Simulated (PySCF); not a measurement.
# C2H3F4NSi: core binding energies at several levels of theory, part 4 of 4

PySCF 2.14.0. Atoms count from 0. The steps go on from the part before.

### Step 9. Core holes by ΔSCF: SCAN, X2C

What the job is given:

```
{"job": {"kind": "xps", "basis": "def2-TZVP"}, "charge": 0, "multiplicity": 1}
F      3.186764     0.398813     0.599173
Si     1.821510    -0.122944    -0.095867
N      0.517108     0.676705     0.736474
C     -0.731838     0.654936     0.685985
C     -1.558233    -0.213452    -0.252221
F     -0.781249    -0.966212    -1.031806
F     -2.354210    -1.018641     0.447623
F     -2.321739     0.546608    -1.033280
H      1.765828    -1.591811     0.106283
H      1.851967     0.307124    -1.516095
H     -1.360285     1.288118     1.342070
```

Method: delta-SCF UKS SCAN, def2-TZVP on the ionised atom, pcseg-1 elsewhere, spin-free X2C.

Output:

```text
ground state, core basis on atom 0 (F), 148 functions
  cycle   1  E = -822.25604071  |g| = 1.03e+00
  cycle   2  E = -821.72016601  |g| = 2.03e+00
  cycle   3  E = -822.42304421  |g| = 2.15e-01
  cycle   4  E = -822.43115186  |g| = 1.18e-01
  cycle   5  E = -822.43413575  |g| = 3.92e-02
  cycle   6  E = -822.43441086  |g| = 7.53e-03
  cycle   7  E = -822.43442123  |g| = 3.38e-03
  cycle   8  E = -822.43442313  |g| = 1.20e-03
  cycle   9  E = -822.43442304  |g| = 2.30e-04
  E(ground) = -822.45889412 Eh
hole in F 1s of atom 0
  cycle   1  E = -796.09004289  |g| = 2.46e+00
  cycle   2  E = -796.07441457  |g| = 1.83e+00
  cycle   3  E = -796.90335072  |g| = 3.55e-01
  cycle   4  E = -796.93088943  |g| = 1.92e-01
  cycle   5  E = -796.95078499  |g| = 4.82e-02
  cycle   6  E = -796.95165333  |g| = 2.00e-02
  cycle   7  E = -796.95178542  |g| = 5.82e-03
  cycle   8  E = -796.95179729  |g| = 3.62e-03
  cycle   9  E = -796.95180082  |g| = 9.48e-04
  cycle  10  E = -796.95180277  |g| = 2.21e-04
  E(ion) = -796.98403579 Eh   <S^2> = 0.7559   hole on atom = 1.000   binding energy = 693.206 eV
ground state, core basis on atom 1 (Si), 150 functions
  cycle   1  E = -822.42970748  |g| = 1.36e-01
  cycle   2  E = -822.42389366  |g| = 2.32e-01
  cycle   3  E = -822.43238736  |g| = 2.03e-02
  cycle   4  E = -822.43243483  |g| = 1.08e-02
  cycle   5  E = -822.43246262  |g| = 1.86e-03
  cycle   6  E = -822.43246153  |g| = 5.57e-04
  cycle   7  E = -822.43246078  |g| = 1.77e-04
  E(ground) = -822.41271167 Eh
hole in Si 1s of atom 1
  cycle   1  E = -753.42657757  |g| = 2.95e+00
  cycle   2  E = -753.33728747  |g| = 1.81e+00
  cycle   3  E = -753.90813674  |g| = 8.88e-01
  cycle   4  E = -754.30924535  |g| = 3.04e-01
  cycle   5  E = -754.32740797  |g| = 2.03e-01
  cycle   6  E = -754.34384021  |g| = 6.65e-02
  cycle   7  E = -754.34595867  |g| = 1.75e-02
  cycle   8  E = -754.34605391  |g| = 7.23e-03
  cycle   9  E = -754.34607496  |g| = 2.79e-03
  cycle  10  E = -754.34607759  |g| = 1.07e-03
  cycle  11  E = -754.34607855  |g| = 3.07e-04
  E(ion) = -754.33611510 Eh   <S^2> = 0.7519   hole on atom = 1.000   binding energy = 1852.459 eV
hole in Si 2p of atom 1
  cycle   1  E = -818.10829531  |g| = 1.18e+00
  cycle   2  E = -817.89864149  |g| = 1.11e+00
  cycle   3  E = -818.31084511  |g| = 4.57e-01
  cycle   4  E = -818.40784747  |g| = 1.35e-01
  cycle   5  E = -818.41217462  |g| = 7.51e-02
  cycle   6  E = -818.41425670  |g| = 3.11e-02
  cycle   7  E = -818.41471025  |g| = 9.19e-03
  cycle   8  E = -818.41473992  |g| = 2.85e-03
  cycle   9  E = -818.41474235  |g| = 1.21e-03
  cycle  10  E = -818.41474255  |g| = 3.58e-04
  E(ion) = -818.40846933 Eh   <S^2> = 0.7517   hole on atom = 1.003   binding energy = 108.961 eV
  2p3/2 = 108.801 eV   2p1/2 = 109.416 eV
ground state, core basis on atom 2 (N), 148 functions
  cycle   1  E = -822.40893018  |g| = 2.48e-02
  cycle   2  E = -822.40895214  |g| = 2.24e-02
  cycle   3  E = -822.40902623  |g| = 1.34e-02
  cycle   4  E = -822.40906044  |g| = 3.51e-03
  cycle   5  E = -822.40906209  |g| = 1.34e-03
  cycle   6  E = -822.40906116  |g| = 1.63e-04
  E(ground) = -822.42946351 Eh
hole in N 1s of atom 2
  cycle   1  E = -806.79402962  |g| = 1.80e+00
  cycle   2  E = -805.13307443  |g| = 2.23e+00
  cycle   3  E = -807.16702523  |g| = 8.35e-01
  cycle   4  E = -807.42005609  |g| = 4.24e-01
  cycle   5  E = -807.47767126  |g| = 1.49e-01
  cycle   6  E = -807.48584656  |g| = 3.50e-02
  cycle   7  E = -807.48628280  |g| = 1.18e-02
  cycle   8  E = -807.48634998  |g| = 5.01e-03
  cycle   9  E = -807.48636660  |g| = 2.74e-03
  cycle  10  E = -807.48637481  |g| = 1.98e-03
  cycle  11  E = -807.48637713  |g| = 5.77e-04
  cycle  12  E = -807.48637742  |g| = 3.06e-04
  E(ion) = -807.50714464 Eh   <S^2> = 0.7793   hole on atom = 1.000   binding energy = 406.057 eV
ground state, core basis on atom 3 (C), 148 functions
  cycle   1  E = -822.39902262  |g| = 1.69e-02
  cycle   2  E = -822.39900940  |g| = 1.88e-02
  cycle   3  E = -822.39907462  |g| = 6.80e-03
  cycle   4  E = -822.39908085  |g| = 3.87e-03
  cycle   5  E = -822.39908318  |g| = 5.94e-04
  cycle   6  E = -822.39908530  |g| = 3.11e-04
  E(ground) = -822.42137054 Eh
hole in C 1s of atom 3
  cycle   1  E = -811.04842447  |g| = 1.47e+00
  cycle   2  E = -808.95928564  |g| = 2.21e+00
  cycle   3  E = -811.24772891  |g| = 8.54e-01
  cycle   4  E = -811.48695254  |g| = 5.05e-01
  cycle   5  E = -811.57321597  |g| = 2.46e-01
  cycle   6  E = -811.59710356  |g| = 9.09e-02
  cycle   7  E = -811.60126679  |g| = 1.93e-02
  cycle   8  E = -811.60148617  |g| = 9.50e-03
  cycle   9  E = -811.60157490  |g| = 6.35e-03
  cycle  10  E = -811.60163933  |g| = 4.26e-03
  cycle  11  E = -811.60168388  |g| = 2.45e-03
  cycle  12  E = -811.60169658  |g| = 1.61e-03
  cycle  13  E = -811.60169853  |g| = 8.08e-04
  cycle  14  E = -811.60169895  |g| = 4.54e-04
  E(ion) = -811.62396360 Eh   <S^2> = 0.8167   hole on atom = 1.000   binding energy = 293.812 eV
ground state, core basis on atom 4 (C), 148 functions
  cycle   1  E = -822.40486970  |g| = 3.98e-02
  cycle   2  E = -822.40408882  |g| = 7.28e-02
  cycle   3  E = -822.40511298  |g| = 1.30e-02
  cycle   4  E = -822.40514878  |g| = 6.03e-03
  cycle   5  E = -822.40515370  |g| = 4.91e-04
  E(ground) = -822.42663779 Eh
hole in C 1s of atom 4
  cycle   1  E = -810.89149858  |g| = 1.47e+00
  cycle   2  E = -798.09513012  |g| = 4.64e+00
  cycle   3  E = -810.91056848  |g| = 1.14e+00
  cycle   4  E = -811.26877911  |g| = 6.31e-01
  cycle   5  E = -811.39063579  |g| = 2.33e-01
  cycle   6  E = -811.40411584  |g| = 1.26e-01
  cycle   7  E = -811.41145588  |g| = 2.13e-02
  cycle   8  E = -811.41160385  |g| = 1.07e-02
  cycle   9  E = -811.41165247  |g| = 2.90e-03
  cycle  10  E = -811.41165698  |g| = 1.92e-03
  cycle  11  E = -811.41165959  |g| = 1.24e-03
  cycle  12  E = -811.41165919  |g| = 5.13e-04
  cycle  13  E = -811.41165998  |g| = 2.59e-04
  E(ion) = -811.43697492 Eh   <S^2> = 0.7694   hole on atom = 1.000   binding energy = 299.044 eV
ground state, core basis on atom 5 (F), 148 functions
  cycle   1  E = -822.43275866  |g| = 5.70e-02
  cycle   2  E = -822.43210504  |g| = 8.42e-02
  cycle   3  E = -822.43307898  |g| = 1.31e-02
  cycle   4  E = -822.43309589  |g| = 6.58e-03
  cycle   5  E = -822.43310536  |g| = 1.67e-03
  cycle   6  E = -822.43310606  |g| = 3.83e-04
  E(ground) = -822.45548192 Eh
hole in F 1s of atom 5
  cycle   1  E = -796.00913254  |g| = 2.46e+00
  cycle   2  E = -795.08283989  |g| = 2.26e+00
  cycle   3  E = -796.35323181  |g| = 1.05e+00
  cycle   4  E = -796.71066549  |g| = 5.91e-01
  cycle   5  E = -796.83494789  |g| = 2.49e-01
  cycle   6  E = -796.86216099  |g| = 9.14e-02
  cycle   7  E = -796.86502351  |g| = 2.43e-02
  cycle   8  E = -796.86522402  |g| = 6.19e-03
  cycle   9  E = -796.86524181  |g| = 2.09e-03
  cycle  10  E = -796.86524256  |g| = 7.48e-04
  cycle  11  E = -796.86524374  |g| = 4.04e-04
  E(ion) = -796.89645898 Eh   <S^2> = 0.7565   hole on atom = 1.000   binding energy = 695.496 eV
```

Wall time 66 s (1 thread of Arm Neoverse N1, shared host); peak memory 0.5 GiB.

Binding energies by hole, beside the orbital energy of the ground state; the difference holds orbital relaxation and, for a density functional, its self-interaction error:

| hole | stands for | environment | ΔSCF (eV; 2p as the shell's mean) | −ε (eV) | ⟨S²⟩ |
| --- | --- | --- | --- | --- | --- |
| F1s on F0 | F0 | fluorine bonded to Si | 693.21 | 666.5 | 0.756 |
| Si1s on Si1 | Si1 | silicon bonded to F, N, 2 H | 1852.46 | 1796.0 | 0.752 |
| Si2p on Si1 | Si1 | silicon bonded to F, N, 2 H | 109.01 | 97.8 | 0.752 |
| N1s on N2 | N2 | imine nitrogen | 406.06 | 386.7 | 0.779 |
| C1s on C3 | C3 | C=N carbon | 293.81 | 276.5 | 0.817 |
| C1s on C4 | C4 | CF3 carbon | 299.04 | 280.9 | 0.769 |
| F1s on F5 | F5, F6, F7 | fluorine of a CF3 group | 695.50 | 668.7 | 0.757 |

Each hole run stands for the others of its class of like atoms.

With the spin-orbit splitting: Si1 2p3/2 108.80, 2p1/2 109.42 eV. The table gives each 2p level as the mean over the whole 2p shell (two parts 2p3/2, one part 2p1/2), which differs a little from the single hole in the log.

### Step 10. Core holes by ΔSCF: SCAN, non-relativistic

Settings changed since step 9:

```diff
@@ -1,2 +1,2 @@
-{"job": {"kind": "xps", "basis": "def2-TZVP"}, "charge": 0, "multiplicity": 1}
+{"job": {"kind": "xps", "x2c": false}, "charge": 0, "multiplicity": 1}
 F      3.186764     0.398813     0.599173
```

With the program's defaults for keys left out, this is: delta-SCF UKS SCAN, pcX-2 on the ionised atom, pcseg-1 elsewhere, non-relativistic.

Output:

```text
ground state, core basis on atom 0 (F), 162 functions
  cycle   1  E = -821.31994900  |g| = 1.03e+00
  cycle   2  E = -820.79753474  |g| = 2.01e+00
  cycle   3  E = -821.48380292  |g| = 2.15e-01
  cycle   4  E = -821.49150207  |g| = 1.24e-01
  cycle   5  E = -821.49485377  |g| = 3.97e-02
  cycle   6  E = -821.49512261  |g| = 8.49e-03
  cycle   7  E = -821.49513282  |g| = 3.72e-03
  cycle   8  E = -821.49513656  |g| = 1.29e-03
  cycle   9  E = -821.49513692  |g| = 2.40e-04
  E(ground) = -821.51994415 Eh
hole in F 1s of atom 0
  cycle   1  E = -795.17719327  |g| = 2.57e+00
  cycle   2  E = -795.13275567  |g| = 2.11e+00
  cycle   3  E = -796.03077976  |g| = 3.10e-01
  cycle   4  E = -796.04221792  |g| = 1.99e-01
  cycle   5  E = -796.06379299  |g| = 4.47e-02
  cycle   6  E = -796.06444033  |g| = 2.50e-02
  cycle   7  E = -796.06466192  |g| = 9.14e-03
  cycle   8  E = -796.06469644  |g| = 3.85e-03
  cycle   9  E = -796.06470183  |g| = 9.07e-04
  cycle  10  E = -796.06470201  |g| = 3.10e-04
  E(ion) = -796.09675345 Eh   <S^2> = 0.7565   hole on atom = 1.000   binding energy = 691.800 eV
ground state, core basis on atom 1 (Si), 173 functions
  cycle   1  E = -821.50136155  |g| = 1.02e-01
  cycle   2  E = -821.49804835  |g| = 1.74e-01
  cycle   3  E = -821.50289168  |g| = 1.73e-02
  cycle   4  E = -821.50292334  |g| = 1.19e-02
  cycle   5  E = -821.50295459  |g| = 2.73e-03
  cycle   6  E = -821.50295526  |g| = 3.87e-04
  E(ground) = -821.48386885 Eh
hole in Si 1s of atom 1
  cycle   1  E = -752.68564464  |g| = 4.32e+00
  cycle   2  E = -752.61615692  |g| = 2.21e+00
  cycle   3  E = -753.14500850  |g| = 1.04e+00
  cycle   4  E = -753.64060952  |g| = 4.40e-01
  cycle   5  E = -753.69427522  |g| = 2.40e-01
  cycle   6  E = -753.71603232  |g| = 8.86e-02
  cycle   7  E = -753.71943201  |g| = 3.15e-02
  cycle   8  E = -753.71977604  |g| = 1.28e-02
  cycle   9  E = -753.71984321  |g| = 3.90e-03
  cycle  10  E = -753.71984811  |g| = 1.84e-03
  cycle  11  E = -753.71984980  |g| = 3.75e-04
  E(ion) = -753.70931884 Eh   <S^2> = 0.7522   hole on atom = 1.000   binding energy = 1844.239 eV
hole in Si 2p of atom 1
  cycle   1  E = -817.18304858  |g| = 1.23e+00
  cycle   2  E = -816.96747255  |g| = 1.19e+00
  cycle   3  E = -817.40033161  |g| = 4.41e-01
  cycle   4  E = -817.48739826  |g| = 1.41e-01
  cycle   5  E = -817.49166426  |g| = 8.24e-02
  cycle   6  E = -817.49416155  |g| = 3.36e-02
  cycle   7  E = -817.49467491  |g| = 1.10e-02
  cycle   8  E = -817.49471728  |g| = 4.04e-03
  cycle   9  E = -817.49472481  |g| = 1.29e-03
  cycle  10  E = -817.49472459  |g| = 3.60e-04
  E(ion) = -817.48787390 Eh   <S^2> = 0.7519   hole on atom = 1.003   binding energy = 108.737 eV
  2p3/2 = 108.572 eV   2p1/2 = 109.192 eV
ground state, core basis on atom 2 (N), 162 functions
  cycle   1  E = -821.46912386  |g| = 5.55e-02
  cycle   2  E = -821.46897053  |g| = 4.58e-02
  cycle   3  E = -821.46919035  |g| = 2.88e-02
  cycle   4  E = -821.46932216  |g| = 1.02e-02
  cycle   5  E = -821.46934818  |g| = 2.95e-03
  cycle   6  E = -821.46935045  |g| = 3.15e-04
  E(ground) = -821.48941260 Eh
hole in N 1s of atom 2
  cycle   1  E = -805.86191388  |g| = 1.86e+00
  cycle   2  E = -804.17914683  |g| = 2.42e+00
  cycle   3  E = -806.30262463  |g| = 7.78e-01
  cycle   4  E = -806.50397536  |g| = 4.51e-01
  cycle   5  E = -806.56886450  |g| = 1.35e-01
  cycle   6  E = -806.57515736  |g| = 3.78e-02
  cycle   7  E = -806.57564365  |g| = 1.22e-02
  cycle   8  E = -806.57572077  |g| = 5.43e-03
  cycle   9  E = -806.57573715  |g| = 3.18e-03
  cycle  10  E = -806.57574633  |g| = 1.82e-03
  cycle  11  E = -806.57575055  |g| = 5.76e-04
  cycle  12  E = -806.57574987  |g| = 1.93e-04
  E(ion) = -806.59624688 Eh   <S^2> = 0.7820   hole on atom = 1.000   binding energy = 405.264 eV
ground state, core basis on atom 3 (C), 162 functions
  cycle   1  E = -821.45782926  |g| = 4.01e-02
  cycle   2  E = -821.45783875  |g| = 1.49e-02
  cycle   3  E = -821.45783973  |g| = 1.43e-02
  cycle   4  E = -821.45788452  |g| = 2.49e-03
  cycle   5  E = -821.45788162  |g| = 1.07e-03
  cycle   6  E = -821.45788258  |g| = 3.59e-04
  E(ground) = -821.47986121 Eh
hole in C 1s of atom 3
  cycle   1  E = -810.10915085  |g| = 1.50e+00
  cycle   2  E = -807.96367892  |g| = 2.37e+00
  cycle   3  E = -810.36377934  |g| = 8.12e-01
  cycle   4  E = -810.56477204  |g| = 5.17e-01
  cycle   5  E = -810.65180627  |g| = 2.41e-01
  cycle   6  E = -810.67550508  |g| = 7.82e-02
  cycle   7  E = -810.67828677  |g| = 1.94e-02
  cycle   8  E = -810.67853917  |g| = 1.00e-02
  cycle   9  E = -810.67863284  |g| = 6.80e-03
  cycle  10  E = -810.67869573  |g| = 4.48e-03
  cycle  11  E = -810.67873971  |g| = 2.39e-03
  cycle  12  E = -810.67874992  |g| = 1.49e-03
  cycle  13  E = -810.67875113  |g| = 7.65e-04
  cycle  14  E = -810.67875232  |g| = 3.03e-04
  E(ion) = -810.70100903 Eh   <S^2> = 0.8234   hole on atom = 1.000   binding energy = 293.308 eV
ground state, core basis on atom 4 (C), 162 functions
  cycle   1  E = -821.46597890  |g| = 4.93e-02
  cycle   2  E = -821.46559597  |g| = 5.33e-02
  cycle   3  E = -821.46598523  |g| = 2.84e-02
  cycle   4  E = -821.46613562  |g| = 1.15e-02
  cycle   5  E = -821.46616516  |g| = 1.43e-03
  cycle   6  E = -821.46616624  |g| = 3.16e-04
  E(ground) = -821.48748425 Eh
hole in C 1s of atom 4
  cycle   1  E = -809.95063231  |g| = 1.50e+00
  cycle   2  E = -796.82285841  |g| = 4.90e+00
  cycle   3  E = -809.99389780  |g| = 1.15e+00
  cycle   4  E = -810.33690491  |g| = 6.49e-01
  cycle   5  E = -810.46444730  |g| = 2.30e-01
  cycle   6  E = -810.47874337  |g| = 1.18e-01
  cycle   7  E = -810.48528207  |g| = 2.14e-02
  cycle   8  E = -810.48543352  |g| = 1.14e-02
  cycle   9  E = -810.48548447  |g| = 3.17e-03
  cycle  10  E = -810.48549031  |g| = 1.95e-03
  cycle  11  E = -810.48549208  |g| = 1.18e-03
  cycle  12  E = -810.48549244  |g| = 6.22e-04
  cycle  13  E = -810.48549207  |g| = 2.81e-04
  E(ion) = -810.51079387 Eh   <S^2> = 0.7713   hole on atom = 1.000   binding energy = 298.691 eV
ground state, core basis on atom 5 (F), 162 functions
  cycle   1  E = -821.49375697  |g| = 6.48e-02
  cycle   2  E = -821.49338033  |g| = 6.34e-02
  cycle   3  E = -821.49382325  |g| = 3.01e-02
  cycle   4  E = -821.49393861  |g| = 8.05e-03
  cycle   5  E = -821.49395289  |g| = 1.41e-03
  cycle   6  E = -821.49395409  |g| = 4.99e-04
  E(ground) = -821.51666855 Eh
hole in F 1s of atom 5
  cycle   1  E = -795.09537764  |g| = 2.57e+00
  cycle   2  E = -794.13183904  |g| = 2.52e+00
  cycle   3  E = -795.50730911  |g| = 1.01e+00
  cycle   4  E = -795.79056018  |g| = 6.41e-01
  cycle   5  E = -795.94675692  |g| = 2.44e-01
  cycle   6  E = -795.97264700  |g| = 8.82e-02
  cycle   7  E = -795.97533625  |g| = 2.54e-02
  cycle   8  E = -795.97555027  |g| = 6.43e-03
  cycle   9  E = -795.97556879  |g| = 2.16e-03
  cycle  10  E = -795.97557230  |g| = 7.47e-04
  cycle  11  E = -795.97557018  |g| = 4.00e-04
  E(ion) = -796.00709819 Eh   <S^2> = 0.7572   hole on atom = 1.000   binding energy = 694.151 eV
```

It took 68 s on 1 thread of Arm Neoverse N1, shared host; peak memory 0.64 GiB.

The holes in one table. −ε is the ground-state orbital energy:

| hole | stands for | environment | ΔSCF (eV; 2p as the shell's mean) | −ε (eV) | ⟨S²⟩ |
| --- | --- | --- | --- | --- | --- |
| F1s on F0 | F0 | fluorine bonded to Si | 691.80 | 665.8 | 0.757 |
| Si1s on Si1 | Si1 | silicon bonded to F, N, 2 H | 1844.24 | 1790.8 | 0.752 |
| Si2p on Si1 | Si1 | silicon bonded to F, N, 2 H | 108.78 | 97.7 | 0.752 |
| N1s on N2 | N2 | imine nitrogen | 405.26 | 386.6 | 0.782 |
| C1s on C3 | C3 | C=N carbon | 293.31 | 276.5 | 0.823 |
| C1s on C4 | C4 | CF3 carbon | 298.69 | 281.0 | 0.771 |
| F1s on F5 | F5, F6, F7 | fluorine of a CF3 group | 694.15 | 668.0 | 0.757 |

Each hole run stands for the others of its class of like atoms.

With the spin-orbit splitting: Si1 2p3/2 108.57, 2p1/2 109.19 eV. The table gives each 2p level as the mean over the whole 2p shell (two parts 2p3/2, one part 2p1/2), which differs a little from the single hole in the log.

### Step 11. Outcome

The summary covers parts 1 to 4.

```
                                           quantity                                            value
               rotational constants (main isotopes)                             4.37, 0.82, 0.79 GHz
                   F1s binding energies, SCAN/pcX-2                          F5 694.79, F0 692.44 eV
                   C1s binding energies, SCAN/pcX-2                          C4 298.78, C3 293.41 eV
                  Si1s binding energies, SCAN/pcX-2                                   Si1 1848.59 eV
                  Si2p binding energies, SCAN/pcX-2                                    Si1 108.73 eV
                   N1s binding energies, SCAN/pcX-2                                     N2 405.47 eV
                  F1s binding energies, B3LYP/pcX-2                          F5 694.47, F0 692.15 eV
                  C1s binding energies, B3LYP/pcX-2                          C4 298.90, C3 293.56 eV
                 Si1s binding energies, B3LYP/pcX-2                                   Si1 1847.30 eV
                 Si2p binding energies, B3LYP/pcX-2                                    Si1 108.77 eV
                  N1s binding energies, B3LYP/pcX-2                                     N2 405.41 eV
                   F1s binding energies, PBE0/pcX-2                          F5 693.91, F0 691.52 eV
                   C1s binding energies, PBE0/pcX-2                          C4 298.35, C3 293.03 eV
                  Si1s binding energies, PBE0/pcX-2                                   Si1 1846.44 eV
                  Si2p binding energies, PBE0/pcX-2                                    Si1 108.42 eV
                   N1s binding energies, PBE0/pcX-2                                     N2 404.98 eV
                    F1s binding energies, PBE/pcX-2                          F5 693.47, F0 691.23 eV
                    C1s binding energies, PBE/pcX-2                          C4 297.46, C3 292.37 eV
                   Si1s binding energies, PBE/pcX-2                                   Si1 1845.11 eV
                   Si2p binding energies, PBE/pcX-2                                    Si1 107.93 eV
                    N1s binding energies, PBE/pcX-2                                     N2 404.53 eV
                   F1s binding energies, SCAN/pcX-1                          F5 695.00, F0 692.64 eV
                   C1s binding energies, SCAN/pcX-1                          C4 298.80, C3 293.43 eV
                  Si1s binding energies, SCAN/pcX-1                                   Si1 1848.78 eV
                  Si2p binding energies, SCAN/pcX-1                                    Si1 109.03 eV
                   N1s binding energies, SCAN/pcX-1                                     N2 405.52 eV
               F1s binding energies, SCAN/def2-TZVP                          F5 695.50, F0 693.21 eV
               C1s binding energies, SCAN/def2-TZVP                          C4 299.04, C3 293.81 eV
              Si1s binding energies, SCAN/def2-TZVP                                   Si1 1852.46 eV
              Si2p binding energies, SCAN/def2-TZVP                                    Si1 109.01 eV
               N1s binding energies, SCAN/def2-TZVP                                     N2 406.06 eV
 F1s binding energies, SCAN/pcX-2, non-relativistic                          F5 694.15, F0 691.80 eV
 C1s binding energies, SCAN/pcX-2, non-relativistic                          C4 298.69, C3 293.31 eV
Si1s binding energies, SCAN/pcX-2, non-relativistic                                   Si1 1844.24 eV
Si2p binding energies, SCAN/pcX-2, non-relativistic                                    Si1 108.78 eV
 N1s binding energies, SCAN/pcX-2, non-relativistic                                     N2 405.26 eV
                      property runs in this session  8, of which 1 failed and 0 gave unsound results
```

In words: Single values in the summary come from the first sound run of each kind (SCAN/pcX-2), which need not be the best level. The start of the PBE0/def2-SVP relaxation was shaken at random by about 0.01 Å, so part of the energy gained, and of the first lengths quoted, undoes that. Over 18 steps the energy fell by 0.393 eV; of the close pairs, N2–C3 changed most, 1.184 to 1.250 Å. At SCAN/pcX-2: F5 (fluorine of a CF3 group) binds its F1s electron 2.35 eV more tightly than F0 (fluorine bonded to Si). At B3LYP/pcX-2: The C1s levels kept as sound span 5.34 eV, from C3 (C=N carbon) up to C4 (CF3 carbon). At PBE/pcX-2: The F1s levels kept as sound span 2.24 eV, from F0 (fluorine bonded to Si) up to F5 (fluorine of a CF3 group). At SCAN/pcX-1: F5 (fluorine of a CF3 group) binds its F1s electron 2.36 eV more tightly than F0 (fluorine bonded to Si). At SCAN/def2-TZVP: F5 (fluorine of a CF3 group) binds its F1s electron 2.29 eV more tightly than F0 (fluorine bonded to Si).
